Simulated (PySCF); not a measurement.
# CrI₆ (-3): ligand-field states

What do calculations give for the ligand-field states of CrI₆ (-3)?

Programs: PySCF 2.14.0, with routines of our own; each step states its level. All values are computed. Atoms count from 0.

## (1) The system as given

7 atoms, charge -3, states of the metal's open shell are computed; geometry from: model geometry, bond lengths from ionic radii.

## (2) Ligand-field states: state-averaged CASSCF in water

The job: settings as JSON, then the geometry in Å.

```
{"job": {"kind": "lf", "basis": {"metal": "x2c-TZVPall", "ligand": "x2c-SVPall"}, "nevpt": true, "solvent": "water"}, "charge": -3, "metal": "Cr", "open_shell": "d3"}
Cr     0.000000     0.000000     0.000000
I      0.000000     0.000000     2.675000
I      0.000000     0.000000    -2.675000
I      2.675000     0.000000     0.000000
I     -2.675000     0.000000     0.000000
I      0.000000     2.675000     0.000000
I     -0.000000    -2.675000     0.000000
```

Level: state-averaged CASSCF of the metal d shell, SC-NEVPT2 on the averaged canonical orbitals, state-interaction spin-orbit coupling.

Started as:

```bash
> OMP_NUM_THREADS=1 python lf_run.py task.json out
```

One launch serves the whole session: the jobs run in the order shown.

Standard output:

```text
basis functions 264, electrons 345, active (3e, 5o)
stage 1: DIIS on the effective Fock matrix, level shift 0.30
cycle   1  E = -43721.7664961192  dE = -4.372e+04  max|g| = 5.529e-01
cycle   2  E = -43721.9671326139  dE = -2.006e-01  max|g| = 5.068e-01
cycle   3  E = -43722.5448548271  dE = -5.777e-01  max|g| = 1.396e-01
cycle   4  E = -43722.5810114586  dE = -3.616e-02  max|g| = 7.483e-02
cycle   5  E = -43722.5957403134  dE = -1.473e-02  max|g| = 3.510e-02
cycle   6  E = -43722.5970713683  dE = -1.331e-03  max|g| = 5.998e-02
cycle   7  E = -43722.5965899858  dE =  4.814e-04  max|g| = 9.302e-02
cycle   8  E = -43722.5957814042  dE =  8.086e-04  max|g| = 8.964e-02
cycle   9  E = -43722.5890935995  dE =  6.688e-03  max|g| = 8.621e-02
cycle  10  E = -43722.5529480257  dE =  3.615e-02  max|g| = 1.616e-01
cycle  11  E = -43722.3943720848  dE =  1.586e-01  max|g| = 3.927e-01
cycle  12  E = -43722.0511127151  dE =  3.433e-01  max|g| = 7.889e-01
cycle  13  E = -43720.6155564152  dE =  1.436e+00  max|g| = 1.798e+00
cycle  14  E = -43718.9822067602  dE =  1.633e+00  max|g| = 2.066e+00
cycle  15  E = -43718.2177665133  dE =  7.644e-01  max|g| = 2.309e+00
stage 2: quasi-Newton rotations from the point of smallest gradient
cycle  17  E = -43722.6018920633  dE = -6.152e-03  max|g| = 1.267e-02
cycle  18  E = -43722.6025998483  dE = -7.078e-04  max|g| = 8.757e-03
cycle  19  E = -43722.6026385262  dE = -3.868e-05  max|g| = 6.877e-03
cycle  20  E = -43722.6027012040  dE = -6.268e-05  max|g| = 8.884e-04
cycle  21  E = -43722.6027024290  dE = -1.225e-06  max|g| = 3.733e-04
cycle  22  E = -43722.6027026356  dE = -2.066e-07  max|g| = 8.624e-05
cycle  23  E = -43722.6027026456  dE = -9.975e-09  max|g| = 2.554e-05
cycle  24  E = -43722.6027026470  dE = -1.368e-09  max|g| = 7.846e-06
converged average energy = -43722.6027026470

 mult deg   label        CASSCF/cm-1   NEVPT2/cm-1
   4   1   4A2g                0.0           0.0
   2   2   2Eg             18266.1       16526.1
   4   3   4T2g            11443.9       16913.1
   2   3   2T1g            19164.2       17457.2
   4   3   4T1g            18488.8       24567.3
   2   3   2T2g            25053.4       24998.2
   2   1   2A1g            26544.0       30442.3
   2   3   2T2g            28290.5       31174.3
   2   3   2T1g            29807.5       33294.7
   2   2   2Eg             32251.7       34869.5
   4   3   4T1g            30740.2       36261.1
   2   3   2T1g            33977.6       37436.5
   2   1   2A2g            44959.4       44485.4
   2   3   2T2g            39536.8       44801.4
   2   3   2T2g            46229.8       46334.1
   2   3   2T1g            40618.8       48450.7
   2   3   2T1g            50754.6       53918.6
   2   2   2Eg             49035.6       55650.8
   2   3   2T2g            68343.5       66164.7
   2   2   2Eg             68492.9       66712.5

spin-orbit levels / cm-1
      0.00  x4  4A2g 1.00
  16498.88  x4  2Eg 0.95 4T2g 0.05
  16784.71  x2  4T2g 1.00
  16862.80  x4  4T2g 0.99
  16984.95  x2  4T2g 0.99
  17004.87  x4  4T2g 0.95 2Eg 0.05
  17444.25  x4  2T1g 0.99
  17496.10  x2  2T1g 0.99
  24492.94  x2  4T1g 0.91 2T2g 0.09
  24524.60  x4  4T1g 0.96 2T2g 0.03
  24591.03  x4  4T1g 0.99
  24615.19  x2  4T1g 1.00
  24992.74  x2  2T2g 0.91 4T1g 0.09
  25055.55  x4  2T2g 0.96 4T1g 0.04
  30449.77  x2  2A1g 1.00
  31154.18  x4  2T2g 1.00
  31225.29  x2  2T2g 1.00
  33122.89  x2  2T1g 1.00
  33381.10  x4  2T1g 1.00
  34878.10  x4  2Eg 1.00
```

Run time: 2.2 min. Hardware: 1 thread of Intel Xeon Platinum 8488C, shared host; peak memory 1.1 GiB.

From this job:

| quantity | value |
| --- | --- |
| spin-orbit constant ζ | 120 cm⁻¹ |

Powder susceptibility:

| T (K) | χT (cm³ K/mol) | μ(eff) |
| --- | --- | --- |
| 2 | 1.862 | 3.86 |
| 5 | 1.862 | 3.86 |
| 10 | 1.863 | 3.86 |
| 20 | 1.864 | 3.86 |
| 30 | 1.864 | 3.86 |
| 50 | 1.866 | 3.86 |
| 75 | 1.868 | 3.87 |
| 100 | 1.870 | 3.87 |
| 150 | 1.874 | 3.87 |
| 200 | 1.878 | 3.88 |
| 250 | 1.883 | 3.88 |
| 300 | 1.887 | 3.88 |

## (3) Ligand-field states: state-averaged CASSCF (bond length × 0.92) in water

The job: settings as JSON, then the geometry in Å.

```
{"job": {"kind": "lf", "basis": {"metal": "x2c-TZVPall", "ligand": "x2c-SVPall"}, "nevpt": true, "solvent": "water", "reuse": true}, "charge": -3, "metal": "Cr", "open_shell": "d3"}
Cr     0.000000     0.000000     0.000000
I      0.000000     0.000000     2.461000
I      0.000000     0.000000    -2.461000
I      2.461000     0.000000     0.000000
I     -2.461000     0.000000     0.000000
I      0.000000     2.461000     0.000000
I     -0.000000    -2.461000     0.000000
```

With the program's defaults for keys left out, this is: state-averaged CASSCF of the metal d shell, SC-NEVPT2 on the averaged canonical orbitals, state-interaction spin-orbit coupling.

Standard output:

```text
basis functions 264, electrons 345, active (3e, 5o)
start from the orbitals of the previous structure
stage 1: DIIS on the effective Fock matrix, level shift 0.30
cycle   1  E = -43711.8894856589  dE = -4.371e+04  max|g| = 1.181e+01
cycle   2  E = -43720.4458191933  dE = -8.556e+00  max|g| = 1.009e+00
cycle   3  E = -43721.7843771323  dE = -1.339e+00  max|g| = 9.460e-01
cycle   4  E = -43720.1449076401  dE =  1.639e+00  max|g| = 1.559e+00
cycle   5  E = -43718.4295552890  dE =  1.715e+00  max|g| = 2.431e+00
cycle   6  E = -43718.1100196899  dE =  3.195e-01  max|g| = 2.594e+00
cycle   7  E = -43720.3204229729  dE = -2.210e+00  max|g| = 1.854e+00
cycle   8  E = -43721.9850455771  dE = -1.665e+00  max|g| = 8.005e-01
cycle   9  E = -43722.3692369274  dE = -3.842e-01  max|g| = 1.747e-01
cycle  10  E = -43722.3352462484  dE =  3.399e-02  max|g| = 2.424e-01
cycle  11  E = -43722.3733917432  dE = -3.815e-02  max|g| = 1.837e-01
cycle  12  E = -43722.3327784706  dE =  4.061e-02  max|g| = 2.293e-01
cycle  13  E = -43722.3573338237  dE = -2.456e-02  max|g| = 1.890e-01
cycle  14  E = -43722.4064904321  dE = -4.916e-02  max|g| = 8.771e-02
cycle  15  E = -43722.3275142775  dE =  7.898e-02  max|g| = 2.309e-01
stage 2: quasi-Newton rotations from the point of smallest gradient
cycle  18  E = -43722.4130323792  dE = -6.542e-03  max|g| = 3.211e-02
cycle  19  E = -43722.4143879942  dE = -1.356e-03  max|g| = 5.795e-03
cycle  20  E = -43722.4144649222  dE = -7.693e-05  max|g| = 1.841e-03
cycle  21  E = -43722.4144729605  dE = -8.038e-06  max|g| = 5.142e-04
cycle  22  E = -43722.4144733545  dE = -3.941e-07  max|g| = 1.987e-04
cycle  23  E = -43722.4144734230  dE = -6.852e-08  max|g| = 4.670e-05
cycle  24  E = -43722.4144734269  dE = -3.856e-09  max|g| = 8.480e-06
converged average energy = -43722.4144734269

 mult deg   label        CASSCF/cm-1   NEVPT2/cm-1
   4   1   4A2g                0.0           0.0
   2   2   2Eg             17487.4       15465.0
   2   3   2T1g            18328.7       16182.2
   2   3   2T2g            25848.1       24021.1
   4   3   4T2g            17337.7       24561.0
   4   3   4T1g            25331.8       31709.0
   2   1   2A1g            31379.1       36996.9
   2   3   2T2g            32521.6       37866.2
   2   3   2T1g            34293.0       39482.7
   2   2   2Eg             36657.7       40946.7
   2   3   2T1g            38782.9       43343.4
   2   3   2T2g            46283.2       48853.2
   2   1   2A2g            48263.2       49470.2
   4   3   4T1g            40730.4       50458.5
   2   3   2T2g            52496.4       59580.8
   2   2   2Eg             58584.8       61516.4
   2   3   2T1g            51055.5       61564.7
   2   3   2T1g            59224.9       65796.8
   2   3   2T2g            74933.3       76169.4
   2   2   2Eg             77715.0       83950.5

spin-orbit levels / cm-1
      0.00  x4  4A2g 1.00
  15463.19  x4  2Eg 1.00
  16177.24  x4  2T1g 1.00
  16188.15  x2  2T1g 1.00
  23983.38  x2  2T2g 1.00
  24056.48  x4  2T2g 0.99
  24425.66  x2  4T2g 1.00
  24507.68  x4  4T2g 0.99
  24638.15  x4  4T2g 1.00
  24644.64  x2  4T2g 1.00
  31622.61  x2  4T1g 1.00
  31678.75  x4  4T1g 1.00
  31762.34  x2  4T1g 1.00
  31764.81  x4  4T1g 1.00
  37002.26  x2  2A1g 1.00
  37853.89  x4  2T2g 1.00
  37880.03  x2  2T2g 1.00
  39319.19  x2  2T1g 1.00
  39571.73  x4  2T1g 1.00
  40960.16  x4  2Eg 1.00
```

Wall time 2.3 min (1 thread of Intel Xeon Platinum 8488C, shared host); peak memory 0.64 GiB.

Warnings kept with the result: strongly covalent, metal-shell active space is small for this complex.

In short:

| quantity | value |
| --- | --- |
| spin-orbit constant ζ | 64 cm⁻¹ |

Powder susceptibility:

| T (K) | χT (cm³ K/mol) | μ(eff) |
| --- | --- | --- |
| 2 | 1.880 | 3.88 |
| 20 | 1.881 | 3.88 |
| 100 | 1.885 | 3.88 |
| 300 | 1.894 | 3.89 |

## (4) Ligand-field states: state-averaged CASSCF (bond length × 0.95) in water

The job: settings as JSON, then the geometry in Å.

```
{"job": {"kind": "lf", "basis": {"metal": "x2c-TZVPall", "ligand": "x2c-SVPall"}, "nevpt": true, "solvent": "water", "reuse": true}, "charge": -3, "metal": "Cr", "open_shell": "d3"}
Cr     0.000000     0.000000     0.000000
I      0.000000     0.000000     2.541200
I      0.000000     0.000000    -2.541200
I      2.541200     0.000000     0.000000
I     -2.541200     0.000000     0.000000
I      0.000000     2.541200     0.000000
I     -0.000000    -2.541200     0.000000
```

Level: state-averaged CASSCF of the metal d shell, SC-NEVPT2 on the averaged canonical orbitals, state-interaction spin-orbit coupling.

Standard output:

```text
basis functions 264, electrons 345, active (3e, 5o)
start from the orbitals of the previous structure
stage 1: DIIS on the effective Fock matrix, level shift 0.30
cycle   1  E = -43720.0036988421  dE = -4.372e+04  max|g| = 4.274e+00
cycle   2  E = -43722.3856858561  dE = -2.382e+00  max|g| = 3.271e-01
cycle   3  E = -43722.4732769996  dE = -8.759e-02  max|g| = 1.450e-01
cycle   4  E = -43721.9632321373  dE =  5.100e-01  max|g| = 9.471e-01
cycle   5  E = -43721.0338047137  dE =  9.294e-01  max|g| = 1.538e+00
cycle   6  E = -43719.9341281962  dE =  1.100e+00  max|g| = 2.044e+00
cycle   7  E = -43717.9258530118  dE =  2.008e+00  max|g| = 2.771e+00
cycle   8  E = -43716.0446000693  dE =  1.881e+00  max|g| = 3.177e+00
cycle   9  E = -43714.6905608951  dE =  1.354e+00  max|g| = 2.864e+00
cycle  10  E = -43713.6811026899  dE =  1.009e+00  max|g| = 3.116e+00
cycle  11  E = -43713.1371225521  dE =  5.440e-01  max|g| = 3.061e+00
cycle  12  E = -43713.1203346830  dE =  1.679e-02  max|g| = 3.076e+00
cycle  13  E = -43717.1565992732  dE = -4.036e+00  max|g| = 2.777e+00
cycle  14  E = -43720.1551294754  dE = -2.999e+00  max|g| = 1.934e+00
cycle  15  E = -43721.2929429681  dE = -1.138e+00  max|g| = 1.253e+00
stage 2: quasi-Newton rotations from the point of smallest gradient
cycle  18  E = -43722.4952173519  dE = -2.194e-02  max|g| = 7.514e-02
cycle  19  E = -43722.5065505901  dE = -1.133e-02  max|g| = 7.386e-03
cycle  20  E = -43722.5067169717  dE = -1.664e-04  max|g| = 2.424e-03
cycle  21  E = -43722.5067332580  dE = -1.629e-05  max|g| = 7.200e-04
cycle  22  E = -43722.5067347542  dE = -1.496e-06  max|g| = 2.119e-04
cycle  23  E = -43722.5067348195  dE = -6.531e-08  max|g| = 3.910e-05
cycle  24  E = -43722.5067348222  dE = -2.707e-09  max|g| = 7.995e-06
converged average energy = -43722.5067348222

 mult deg   label        CASSCF/cm-1   NEVPT2/cm-1
   4   1   4A2g                0.0           0.0
   2   2   2Eg             17851.3       15943.5
   2   3   2T1g            18729.0       16754.7
   4   3   4T2g            14769.5       21230.6
   2   3   2T2g            25684.7       24479.0
   4   3   4T1g            22521.3       28709.8
   2   1   2A1g            29275.8       34144.1
   2   3   2T2g            30624.0       35075.8
   2   3   2T1g            32340.0       36793.5
   2   2   2Eg             34742.5       38296.2
   2   3   2T1g            36781.2       40839.3
   4   3   4T1g            36201.6       44188.2
   2   1   2A2g            46828.6       47291.5
   2   3   2T2g            43916.6       48035.9
   2   3   2T2g            49187.6       52827.6
   2   3   2T1g            46490.5       55867.0
   2   2   2Eg             55137.1       59967.4
   2   3   2T1g            55427.8       60556.5
   2   3   2T2g            71944.1       71705.4
   2   2   2Eg             72951.9       75478.9

spin-orbit levels / cm-1
      0.00  x4  4A2g 1.00
  15941.38  x4  2Eg 1.00
  16745.21  x4  2T1g 1.00
  16769.54  x2  2T1g 1.00
  21097.38  x2  4T2g 1.00
  21175.36  x4  4T2g 1.00
  21306.68  x4  4T2g 1.00
  21312.47  x2  4T2g 1.00
  24442.34  x2  2T2g 1.00
  24513.33  x4  2T2g 1.00
  28671.57  x2  4T1g 1.00
  28699.89  x4  4T1g 1.00
  28735.37  x2  4T1g 1.00
  28737.01  x4  4T1g 1.00
  34150.09  x2  2A1g 1.00
  35062.11  x4  2T2g 1.00
  35098.95  x2  2T2g 1.00
  36629.21  x2  2T1g 1.00
  36881.61  x4  2T1g 1.00
  38308.20  x4  2Eg 1.00
```

Wall time 2.3 min (1 thread of Intel Xeon Platinum 8488C, shared host); peak memory 0.68 GiB.

Warnings kept with the result: strongly covalent, metal-shell active space is small for this complex.

In short:

| quantity | value |
| --- | --- |
| spin-orbit constant ζ | 88 cm⁻¹ |

Powder susceptibility:

| T (K) | χT (cm³ K/mol) | μ(eff) |
| --- | --- | --- |
| 2 | 1.874 | 3.87 |
| 20 | 1.875 | 3.87 |
| 100 | 1.880 | 3.88 |
| 300 | 1.892 | 3.89 |

## (5) Ligand-field states: state-averaged CASSCF (bond length × 0.98) in water

The job: settings as JSON, then the geometry in Å.

```
{"job": {"kind": "lf", "basis": {"metal": "x2c-TZVPall", "ligand": "x2c-SVPall"}, "nevpt": true, "solvent": "water", "reuse": true}, "charge": -3, "metal": "Cr", "open_shell": "d3"}
Cr     0.000000     0.000000     0.000000
I      0.000000     0.000000     2.621500
I      0.000000     0.000000    -2.621500
I      2.621500     0.000000     0.000000
I     -2.621500     0.000000     0.000000
I      0.000000     2.621500     0.000000
I     -0.000000    -2.621500     0.000000
```

Method: state-averaged CASSCF of the metal d shell, SC-NEVPT2 on the averaged canonical orbitals, state-interaction spin-orbit coupling.

Standard output:

```text
basis functions 264, electrons 345, active (3e, 5o)
start from the orbitals of the previous structure
stage 1: DIIS on the effective Fock matrix, level shift 0.30
cycle   1  E = -43720.7170323096  dE = -4.372e+04  max|g| = 4.361e+00
cycle   2  E = -43722.4777993070  dE = -1.761e+00  max|g| = 3.100e-01
cycle   3  E = -43722.5530810830  dE = -7.528e-02  max|g| = 8.913e-02
cycle   4  E = -43722.2752551903  dE =  2.778e-01  max|g| = 6.903e-01
cycle   5  E = -43721.5850673375  dE =  6.902e-01  max|g| = 1.216e+00
cycle   6  E = -43720.1124076620  dE =  1.473e+00  max|g| = 2.085e+00
cycle   7  E = -43717.2453601505  dE =  2.867e+00  max|g| = 2.960e+00
cycle   8  E = -43714.4423051104  dE =  2.803e+00  max|g| = 2.935e+00
cycle   9  E = -43712.4245359661  dE =  2.018e+00  max|g| = 2.876e+00
cycle  10  E = -43711.6124458373  dE =  8.121e-01  max|g| = 2.846e+00
cycle  11  E = -43711.7479159928  dE = -1.355e-01  max|g| = 3.402e+00
cycle  12  E = -43712.1726781040  dE = -4.248e-01  max|g| = 3.323e+00
cycle  13  E = -43712.8234586140  dE = -6.508e-01  max|g| = 3.015e+00
cycle  14  E = -43715.5662474911  dE = -2.743e+00  max|g| = 3.122e+00
cycle  15  E = -43717.6118327399  dE = -2.046e+00  max|g| = 2.672e+00
stage 2: quasi-Newton rotations from the point of smallest gradient
cycle  17  E = -43722.5627878519  dE = -9.707e-03  max|g| = 1.060e-01
cycle  18  E = -43722.5714286776  dE = -8.641e-03  max|g| = 1.628e-02
cycle  19  E = -43722.5718885536  dE = -4.599e-04  max|g| = 2.618e-03
cycle  20  E = -43722.5719047334  dE = -1.618e-05  max|g| = 8.761e-04
cycle  21  E = -43722.5719068941  dE = -2.161e-06  max|g| = 4.118e-04
cycle  22  E = -43722.5719070201  dE = -1.260e-07  max|g| = 3.793e-05
cycle  23  E = -43722.5719070267  dE = -6.621e-09  max|g| = 1.571e-05
cycle  24  E = -43722.5719070276  dE = -8.076e-10  max|g| = 4.404e-06
converged average energy = -43722.5719070276

 mult deg   label        CASSCF/cm-1   NEVPT2/cm-1
   4   1   4A2g                0.0           0.0
   2   2   2Eg             18124.6       16321.2
   2   3   2T1g            19020.3       17209.1
   4   3   4T2g            12646.2       18471.8
   2   3   2T2g            25354.1       24804.3
   4   3   4T1g            20007.1       26113.6
   2   1   2A1g            27532.7       31778.8
   2   3   2T2g            29103.5       32637.1
   2   3   2T1g            30723.0       34559.1
   2   2   2Eg             33153.7       36104.5
   2   3   2T1g            35023.6       38690.3
   4   3   4T1g            32652.9       39078.0
   2   1   2A2g            45636.9       45496.4
   2   3   2T2g            41259.0       46419.9
   2   3   2T2g            47161.1       48227.6
   2   3   2T1g            42735.2       51129.5
   2   3   2T1g            52407.3       56286.6
   2   2   2Eg             51441.0       57608.7
   2   3   2T2g            69605.7       68128.3
   2   2   2Eg             69894.9       69504.0

spin-orbit levels / cm-1
      0.00  x4  4A2g 1.00
  16316.16  x4  2Eg 1.00
  17194.28  x4  2T1g 1.00
  17232.14  x2  2T1g 1.00
  18341.61  x2  4T2g 1.00
  18418.46  x4  4T2g 1.00
  18549.69  x4  4T2g 1.00
  18553.74  x2  4T2g 1.00
  24750.67  x2  2T2g 0.99
  24832.96  x4  2T2g 0.99
  26113.65  x4  4T1g 1.00
  26117.45  x2  4T1g 0.99
  26126.88  x4  4T1g 1.00
  26127.39  x2  4T1g 1.00
  31785.56  x2  2A1g 1.00
  32620.25  x4  2T2g 1.00
  32674.83  x2  2T2g 1.00
  34391.29  x2  2T1g 1.00
  34646.81  x4  2T1g 1.00
  36114.98  x4  2Eg 1.00
```

Wall time 2.3 min (1 thread of Intel Xeon Platinum 8488C, shared host); peak memory 0.67 GiB.

In short:

| quantity | value |
| --- | --- |
| spin-orbit constant ζ | 108 cm⁻¹ |

Powder susceptibility:

| T (K) | χT (cm³ K/mol) | μ(eff) |
| --- | --- | --- |
| 2 | 1.867 | 3.86 |
| 20 | 1.869 | 3.87 |
| 100 | 1.874 | 3.87 |
| 300 | 1.889 | 3.89 |

(Continued in part 2 of 2.)
